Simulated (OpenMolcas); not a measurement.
# SnH2F (SMILES [F][SnH2]), step by step, part 2 of 2

OpenMolcas 26.06. The steps go on from the part before.

## Step 4: The vertical excitations at CASSCF(9,8)/ANO-R2 (sfX2C, RICD fitting, 4 states averaged) (run 3)

step3.input

```
* FH2Sn CASSCF
&GATEWAY
XBAS
F.ANO-R2
Sn.ANO-R2
H.ANO-R2
End of Basis
ZMAT
F1
Sn2 1 1.9318
H3 2 1.726384 1 103.33191
H4 2 1.726338 3 113.26008 1 111.0924
End of ZMAT
RICD
Finite
RX2C
&SEWARD
&RASSCF
FileOrb
$CurrDir/step2.RasOrb
Spin
2
Nactel
9 0 0
Inactive
26
Ras2
8
CIRoot
4 4 1
OrbListing
Nothing
OrbAppear
Compact
&RASSI
NrOfJobIphs
1 all
```

Command:

```console
$ export MOLCAS_MEM=1860
$ pymolcas step3.input > step3.log
```

Output (excerpt; [...] marks lines left out):

```text
[...]
      Basis functions          129
[...]
      Number of active orbitals                  8
[...]
      Spin quantum number                      0.5
[...]
      Active orbitals                            8
[...]
      Number of CSFs                          2352
[...]
      Number of root(s) required                 4
[...]
      Convergence after  5 iterations
[...]
      printout of CI-coefficients larger than  0.05 for root  1
      energy=   -6274.649204
      conf/sym  11111111     Coeff  Weight
             1  2222u000  -0.94849 0.89963
            27  22u2u0d0   0.07069 0.00500
            37  2u222000   0.24309 0.05909
           155  2202u020  -0.05795 0.00336
           266  0222u002  -0.05161 0.00266
[...]
      Natural orbitals and occupation numbers for root  1
      sym 1:   1.981696   1.981249   1.977492   1.999916   1.001710   0.017385   0.022361   0.018191
      Natural orbitals and occupation numbers for root  2
      sym 1:   1.975520   1.981724   1.975875   1.006803   1.999471   0.018374   0.024525   0.017708
      Natural orbitals and occupation numbers for root  3
      sym 1:   1.984970   0.996845   1.982348   1.999941   1.996763   0.006787   0.017590   0.014755
      Natural orbitals and occupation numbers for root  4
      sym 1:   1.005351   1.983481   1.978194   1.984491   1.999404   0.016452   0.021996   0.010631
      ************************************************************************************************************************
      *                                                    Final results                                                     *
[...]
::    RASSCF root number  1 Total energy:  -6274.64920361
::    RASSCF root number  2 Total energy:  -6274.46794787
[...]
::    RASSI State    1     Total energy:   -6274.64920361638542
::    RASSI State    2     Total energy:   -6274.46794787304589
::    RASSI State    3     Total energy:   -6274.40461308012800
::    RASSI State    4     Total energy:   -6274.39467886856801
[...]
  SPIN-FREE ENERGIES:
  (Shifted by EMIN (a.u.) =      -6274.6492036164)
 SF State       Relative EMIN(au)   Rel lowest level(eV)    D:o, cm**(-1)
     1             0.0000000000        0.0000000000              0.0000
     2             0.1812557433        4.9322200413          39781.0375
     3             0.2445905363        6.6556475542          53681.4178
     4             0.2545247478        6.9259712220          55861.7252
[...]
```

Run time: 24 s. Hardware: 1 thread of Intel Xeon 6975P-C (Granite Rapids), shared host; peak memory 0.3 GiB.

The roots found:

```tsv
excited state	energy (eV)	strength
1	4.932	0.0350
2	6.656	0.0304
3	6.926	0.0028
```

## Step 5: Energy and gradient at CASSCF(9,8)/ANO-R2 (sfX2C, RICD fitting, 4 states averaged, root 1) (run 4)

step4.inp

```
&GATEWAY
 XBAS
 F.ANO-R2
 Sn.ANO-R2
 H.ANO-R2
 End of Basis
 ZMAT
 F1
 Sn2 1 1.9318
 H3 2 1.726384 1 103.33191
 H4 2 1.726338 3 113.26008 1 111.0924
 End of ZMAT
 RICD
 Finite
 RX2C

&SEWARD

&RASSCF
 FileOrb=$CurrDir/step2.RasOrb
 Spin=2
 Nactel=9 0 0
 Inactive=26
 Ras2=8
 CIRoot=4 4 1
 RlxRoot=1
 OrbListing=Nothing
 OrbAppear=Compact

&ALASKA
```

Command:

```console
$ export MOLCAS_MEM=1860
$ pymolcas step4.inp > step4.log
```

Output (excerpt; [...] marks lines left out):

```text
--- Start Module: gateway ---
[...]
--- Stop Module: gateway /rc=_RC_ALL_IS_WELL_ ---
[...]
      Basis functions          129
[...]
      Number of active orbitals                  8
[...]
      Spin quantum number                      0.5
[...]
      Active orbitals                            8
[...]
      Number of CSFs                          2352
[...]
      Number of root(s) required                 4
[...]
      Convergence after  5 iterations
[...]
      printout of CI-coefficients larger than  0.05 for root  1
      energy=   -6274.649204
      conf/sym  11111111     Coeff  Weight
             1  2222u000  -0.94849 0.89963
            27  22u2u0d0   0.07069 0.00500
            37  2u222000   0.24309 0.05909
           155  2202u020  -0.05795 0.00336
           266  0222u002  -0.05161 0.00266
[...]
      Natural orbitals and occupation numbers for root  1
      sym 1:   1.981696   1.981249   1.977492   1.999916   1.001710   0.017385   0.022361   0.018191
      Natural orbitals and occupation numbers for root  2
      sym 1:   1.975520   1.981724   1.975875   1.006803   1.999471   0.018374   0.024525   0.017708
      Natural orbitals and occupation numbers for root  3
      sym 1:   1.984970   0.996845   1.982348   1.999941   1.996763   0.006787   0.017590   0.014755
      Natural orbitals and occupation numbers for root  4
      sym 1:   1.005351   1.983481   1.978194   1.984491   1.999404   0.016452   0.021996   0.010631
      ************************************************************************************************************************
      *                                                    Final results                                                     *
[...]
::    RASSCF root number  1 Total energy:  -6274.64920361
::    RASSCF root number  2 Total energy:  -6274.46794787
::    RASSCF root number  3 Total energy:  -6274.40461308
::    RASSCF root number  4 Total energy:  -6274.39467887
[...]
      Total electronic charge=   61.000000
      Total            charge=   -0.000000
[...]
--- Start Module: mclr ---
[...]
      Dipole Moment (debye):
      Origin of the operator (angstrom)=    0.0063   -0.0106    1.6770
                   X= -2.0414E-01               Y=  3.4103E-01               Z=  2.7835E+00           Total=  2.8117E+00
      Quadrupole Moment (debye*angstrom):
[...]
--- Stop Module: mclr /rc=_RC_ALL_IS_WELL_ ---
[...]
--- Start Module: alaska ---
[...]
--- Stop Module: alaska /rc=_RC_ALL_IS_WELL_ ---
[...]
```

Run time: 51 s. Hardware: 1 thread of Intel Xeon 6975P-C (Granite Rapids), shared host; peak memory 0.35 GiB.

The roots found:

```tsv
excited state	energy (eV)
1	4.932
2	6.656
3	6.926
```

## Step 6: Outcome

What follows sums up all 2 parts.

| quantity | value |
| --- | --- |
| run 1, ROHF/ANO-R0: total energy | -6274.19294 Eh |
| run 1, ROHF/ANO-R0: dipole moment | 2.25 D |
| run 2, CASSCF(9,8)/ANO-R2: energy of the lowest of 4 roots | -6274.64920 Eh |
| run 2, CASSCF(9,8)/ANO-R2: dipole moment (CASSCF density) | 4.17 D |
| run 2, CASSCF(9,8)/ANO-R2: lowest excitation energy within this active space | 4.93 eV |
| run 4, CASSCF(9,8)/ANO-R2: largest force on an atom | 0.334 eV/Å |

The orbitals (run 2, CASSCF(9,8)/ANO-R2) are averaged over several states, so each root lies above its own optimum (it can stand above Hartree-Fock), and forces and dipoles share that bias. The largest force (run 4, CASSCF(9,8)/ANO-R2) is 0.33 eV/Å: the shape isn't a stationary point for this species at this level. The orbitals (run 3, CASSCF(9,8)/ANO-R2) are averaged over several states, so each root lies above its own optimum (it can stand above Hartree-Fock), and forces and dipoles share that bias. The brightest of the 3 transitions from the ground state lies at 4.93 eV (251 nm, f = 0.035). The orbitals (run 4, CASSCF(9,8)/ANO-R2) are averaged over several states, so each root lies above its own optimum (it can stand above Hartree-Fock), and forces and dipoles share that bias.
